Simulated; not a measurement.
# Zn2SiN3: one candidate of a structure search, part 2 of 2

Aim: relax a trial structure of Zn2SiN3 and see where it ends.

DFT PBE, scalar-relativistic, plane waves, PAW.

## (5) Full relaxation

The end of the coarse run is made exact in the group found at a tolerance of 0.06 Å and reduced to its primitive cell.

input.yaml

```yaml
crystal:
  lattice:
    - [3.5386140078, 0.0, 0.0]
    - [-1.7693070039, 3.064529625, 0.0]
    - [0.0, 0.0, 8.5260691154]
  atoms:
    - { symbol: Zn, position: [0.0, 0.0, 0.7846983073] }
    - { symbol: Zn, position: [0.0, 0.0, 0.2153016927] }
    - { symbol: Si, position: [0.0, 0.0, 0.5] }
    - { symbol: "N", position: [0.3333333333, 0.6666666667, 0.5] }
    - { symbol: "N", position: [0.6666666667, 0.3333333333, 0.5] }
    - { symbol: "N", position: [0.0, 0.0, 0.0], spin: 0.88 }
basis:
  ecutwfc: 420
kpoints:
  mp_grid: { grid: [12, 12, 6] }
hamiltonian:
  xc: pbe
scf:
  occupations: { method: gaussian, width: 0.1 }
output:
  forces: true
  stress: true
  eigenvalues: true
  populations: true
magnetization:
  spin_polarized: true
relax:
  adjacent_minimum: "off"
  f_tol: 0.01
  max_steps: 80
  cell: { stress_tol: 0.05 }
```

Started as:

```console
dft run input.yaml --threads 1 --pin off --max-ram 2560MiB --backend cpu --events-out ev --progress --plain --runs-dir out
```

What it wrote, shortened:

```text
Warning: RAYON_NUM_THREADS=1 ignored (pool sized by the plan → 1); use --threads N
[...]
Pseudopotentials: kind: paw
Pseudopotential: Zn, paw, valence charge 12, recommended cutoff 420 eV (normal), Zn.paw
Pseudopotential: Si, paw, valence charge 4, recommended cutoff 420 eV (normal), Si.paw
Pseudopotential: N, paw, valence charge 5, recommended cutoff 420 eV (normal), N.paw
Functional definition: PBE
[...]
Crystal: 6 atoms, lattice volume = 92.458 Å³
Basis set: ecut = 420 eV, 1811 PW (Γ), exchange–correlation on 48×48×120 points (8 copies of the dense FFT grid, shifted against one another)
Bands: 28, of which v1, the nominal top of the filled ones, is band 22 counted from 1 (21 counted from 0)
Symmetry: 24 space group operations
Space group: P6/mmm (ITA 191), of the structure as read, at distance tolerance 4.5e-5 Å
[...]
  cell:  # Å, volume = 92.5705 Å³
    - [3.5530635022584227, 0.0, 0.0]
    - [-1.7765317511292114, 3.077043254215102, 0.0]
    - [0.0, 0.0, 8.46712598119821]
  atoms:
    - { symbol: Zn, position: [-7.2435554449765415e-34, -1.1312254486460313e-33, 0.7843586187145145] }
    - { symbol: Zn, position: [1.2967670764283677e-34, 6.494072020004996e-34, 0.21564138128548527] }
    - { symbol: Si, position: [-4.636492136932424e-34, 5.237154854842741e-35, 0.49999999999999994] }
    - { symbol: N, position: [0.3333333333333333, 0.6666666666666667, 0.49999999999999994] }
    - { symbol: N, position: [0.6666666666666667, 0.3333333333333333, 0.49999999999999994] }
    - { symbol: N, position: [2.234921119727257e-34, -3.875494592583626e-34, -1.2716319300381826e-20] }
--- Löwdin populations: 6 sites ---
  site symbol       q [e]    m [muB]
     0     Zn     10.9124     0.0365
     1     Zn     10.9124     0.0365
     2     Si      3.5308     0.0220
     3      N      5.4983     0.1943
     4      N      5.4983     0.1943
     5      N      6.1177     1.1351
  spilling = 0.012326 (of n_electrons = 43.000000)
```

Run time: 3.4 min. Hardware: 1 thread of Arm Neoverse V1, shared host; peak memory 0.57 GiB.

The steps of the relaxation:

```
step  energy from step 1 (eV/cell)  largest force component (eV/Å)  pressure (GPa)  volume (Å³)
   1                        0.0000                          0.0432           -0.08        92.46
   2                       -0.0014                          0.0387           -0.02        92.44
   3                       -0.0023                          0.0300           -0.14        92.75
   4                       -0.0030                          0.0184            0.10        92.46
   5                       -0.0028                          0.0000            0.00        92.57
   6                       -0.0030                          0.0002            0.00        92.57
```

Step 1 is the start. Step 6 repeats the geometry before it on a plane-wave basis chosen anew for that cell, so its energy need not be comparable with the rows above.

|  | before | after | change |
| --- | --- | --- | --- |
| a (Å) | 3.539 | 3.553 | +0.4 % |
| b (Å) | 3.539 | 3.553 | +0.4 % |
| c (Å) | 8.526 | 8.467 | -0.7 % |
| volume (Å³/atom) | 15.41 | 15.43 | +0.1 % |
| shortest distance (Å) | 1.836 | 1.826 | -0.5 % |
| space group (0.01 Å) | P6/mmm | P6/mmm | same |

Forces and stress were held to the start's 24 operations: a distortion of lower symmetry was not tested.

Site by site:

```csv
atom,moment in the atom's sphere (μB),Löwdin electrons
Zn1,0.03,10.91
Zn2,0.03,10.91
Si3,0.01,3.53
N4,0.16,5.50
N5,0.16,5.50
N6,0.77,6.12
```

The Löwdin counts miss 0.53 of the 43 electrons, which the atomic orbitals do not span, so they are no charges.

## (6) Outcome

This closing draws on all 2 parts.

```
                                                              quantity                                                                       value
                                symmetry at the end (tolerance 0.05 Å)                                                space group P6/mmm (No. 191)
                                                     conventional cell  a = 3.553 Å, b = 3.553 Å, c = 8.467 Å, α = 90.00°, β = 90.00°, γ = 120.00°
                                                                volume                                                               15.43 Å³/atom
energy over the elements (uncorrected; H, N, O, F and Cl as molecules)                                                               +1.59 eV/atom
                                                       gap on the mesh                                                                none (metal)
                                                          total moment                                                                1.58 μB/cell
```

What this shows: The space group P6/mmm (No. 191) is kept, at nearly the size of the first guess. The formation energy is positive, so the separate elements lie lower. No finished test with a distortion of lower symmetry is shown, so the end may be a saddle point. An odd count of electrons in a cell without spin polarisation forces a partly filled band, so those cells are metals by count; spin or a larger cell could change that. Where forces pass 15 eV/Å atoms stand far too close, the PAW spheres overlap strongly and those numbers are rough. Other magnetic orders were not searched.
